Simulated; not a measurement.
# Md²⁺ in [Rn] 5f12 7p1: an all-electron calculation

Aim: the levels, the sizes of the orbitals and the parts of the energy of the mendelevium ion Md2+.

The numbers are computed with a radial shooting solver on a logarithmic mesh, Libxc functionals (scalar-relativistic Kohn-Sham, SOGGA, spin-polarised, spherical densities, finite nucleus; open shells are filled with parallel spins first), except any that are marked as measured or tabulated.

### 1 The atom as given

| Property | Result |
| --- | --- |
| element | mendelevium (Z = 101) |
| charge | +2 |
| electrons | 99 |
| configuration | [Rn] 5f12 7p1 |
| nuclear rms radius | 5.8921 fm |

The outer shells:

Md²⁺
```
[Rn] core
5f [↑↓][↑↓][↑↓][↑↓][↑↓][↑ ][↑ ]
7p [↑ ][  ][  ]
```

In the logs a row gives level, spin channel, occupation and eigenvalue; Etot, Ekin, Encl (electron-nucleus), Eh (Hartree) and Exc are energies, all in hartree; err is the last residual, it the number of iterations.

### 2 The calculation

The run's settings:

```text
Z 101
configuration [Rn] 5f12 7p1
relativity scalar-relativistic
functional sogga,pbe
spin polarised
nucleus finite rms 5.8921 fm
c 137.035999084
```

The log of the run:

```text
1s      1   1.0000       -5372.29591512
2s      1   1.0000       -1043.12020826
2p      1   3.0000        -834.86702396
3s      1   1.0000        -271.57607951
3p      1   3.0000        -214.96697643
3d      1   5.0000        -172.72932450
4s      1   1.0000         -73.35804930
4p      1   3.0000         -54.93772439
4d      1   5.0000         -38.84639902
4f      1   7.0000         -22.67493495
5s      1   1.0000         -17.57253645
5p      1   3.0000         -11.64079043
5d      1   5.0000          -6.10038017
5f      1   7.0000          -1.06446010
6s      1   1.0000          -3.11628797
6p      1   3.0000          -1.72546276
7p      1   1.0000          -0.46632366
1s      2   1.0000       -5372.29571532
2s      2   1.0000       -1043.11955791
2p      2   3.0000        -834.86630694
3s      2   1.0000        -271.56476819
3p      2   3.0000        -214.95490944
3d      2   5.0000        -172.71959951
4s      2   1.0000         -73.35034366
4p      2   3.0000         -54.93100753
4d      2   5.0000         -38.83888351
4f      2   7.0000         -22.66368502
5s      2   1.0000         -17.53905117
5p      2   3.0000         -11.59921573
5d      2   5.0000          -6.05335348
5f      2   5.0000          -1.01896290
6s      2   1.0000          -3.07587443
6p      2   3.0000          -1.69542745
7p      2   0.0000          -0.41748546
Etot -35598.260419372484
Ekin 43732.685534997
Encl -91776.09855108368
Eh 12996.340125668843
Exc -551.1875289546508
err 1.9814093758171347e-08
it 15
```

### 3 Orbitals and density

From the orbitals of this run (lengths in bohr):

```tsv
level	occupation	energy (eV)	<r>	outermost maximum (interpolated)	90 % within	nodes
1s up	1	-146188	0.01181	0.00678	0.0221	0
1s down	1	-146188	0.01181	0.00678	0.0221	0
2s up	1	-28385	0.04952	0.0416	0.0778	1
2s down	1	-28385	0.04952	0.0416	0.0778	1
2p up	3	-22718	0.04751	0.0366	0.0779	0
2p down	3	-22718	0.04751	0.0366	0.0779	0
3s up	1	-7390.0	0.1281	0.118	0.189	2
3s down	1	-7389.7	0.1281	0.118	0.189	2
3p up	3	-5849.5	0.1346	0.124	0.202	1
3p down	3	-5849.2	0.1346	0.124	0.202	1
3d up	5	-4700.2	0.1231	0.102	0.190	0
3d down	5	-4699.9	0.1231	0.102	0.190	0
4s up	1	-1996.2	0.2749	0.263	0.393	3
4s down	1	-1996.0	0.2749	0.263	0.393	3
4p up	3	-1494.9	0.3004	0.286	0.433	2
4p down	3	-1494.7	0.3003	0.286	0.433	2
4d up	5	-1057.1	0.3103	0.288	0.457	1
4d down	5	-1056.9	0.3102	0.288	0.457	1
4f up	7	-617.02	0.2995	0.246	0.459	0
4f down	7	-616.71	0.2995	0.246	0.459	0
5s up	1	-478.17	0.5560	0.533	0.783	4
5s down	1	-477.26	0.5557	0.533	0.782	4
5p up	3	-316.76	0.6318	0.598	0.897	3
5p down	3	-315.63	0.6314	0.598	0.896	3
5d up	5	-166.00	0.7282	0.666	1.06	2
5d down	5	-164.72	0.7278	0.665	1.06	2
6s up	1	-84.799	1.214	1.11	1.72	5
6s down	1	-83.699	1.217	1.11	1.73	5
6p up	3	-46.952	1.528	1.35	2.20	4
6p down	3	-46.135	1.533	1.36	2.21	4
5f up	7	-28.965	1.033	0.800	1.64	1
5f down	5	-27.727	1.038	0.799	1.65	1
7p up	1	-12.689	3.988	3.67	5.64	5
```

The radial density on a logarithmic grid:

```tsv
r (bohr)	4πr²ρ (e/bohr)
0.000685	23.30
0.00111	41.21
0.00180	69.30
0.00292	105.5
0.00471	139.5
0.00768	150.4
0.0124	133.8
0.0200	144.4
0.0324	199.8
0.0528	175.4
0.0853	184.1
0.138	165.0
0.225	144.6
0.363	88.67
0.586	53.66
0.948	28.85
1.54	10.36
2.49	1.295
4.03	0.3561
6.57	0.04172
```

Radial Coulomb (F) and exchange (G) integrals, eV:

```tsv
integral	shells	value
F0	7p, 7p	6.142
F2	7p, 7p	3.444
F0	7p, 5f	7.878
F2	7p, 5f	1.286
G2	7p, 5f	0.337
G4	7p, 5f	0.301
F0	7p, 6p	7.639
F2	7p, 6p	1.904
G0	7p, 6p	0.338
G2	7p, 6p	0.471
```

X-ray form factor f at sin θ/λ (1/Å): 0.05: 97.85, 0.15: 90.92, 0.25: 81.69, 0.4: 68.26, 0.6: 55.22, 1: 39.60, 1.5: 28.31.

### 4 Summary of results

```
                        quantity                   value
                    total energy     -35598.2604 hartree
exchange-correlation share of it                  1.55 %
                            −T/E                  1.2285
          highest occupied level       7p up, -12.689 eV
    most extended occupied level  7p up, <r> = 3.99 bohr
 radius at density 0.001 e/bohr³               4.59 bohr
    maxima of the radial density                       5
```

**Reading.** The radial density shows 5 maxima for 7 occupied principal shells; where shells overlap, one shows as a shoulder or not at all. Relativity lifts −T/E to 1.229. This is not the tabulated ground configuration, so its levels and sizes aren't those of the ground state, and no measured value stands beside it.

Run time: the run behind this took 0.38 s on one thread (processor not recorded).
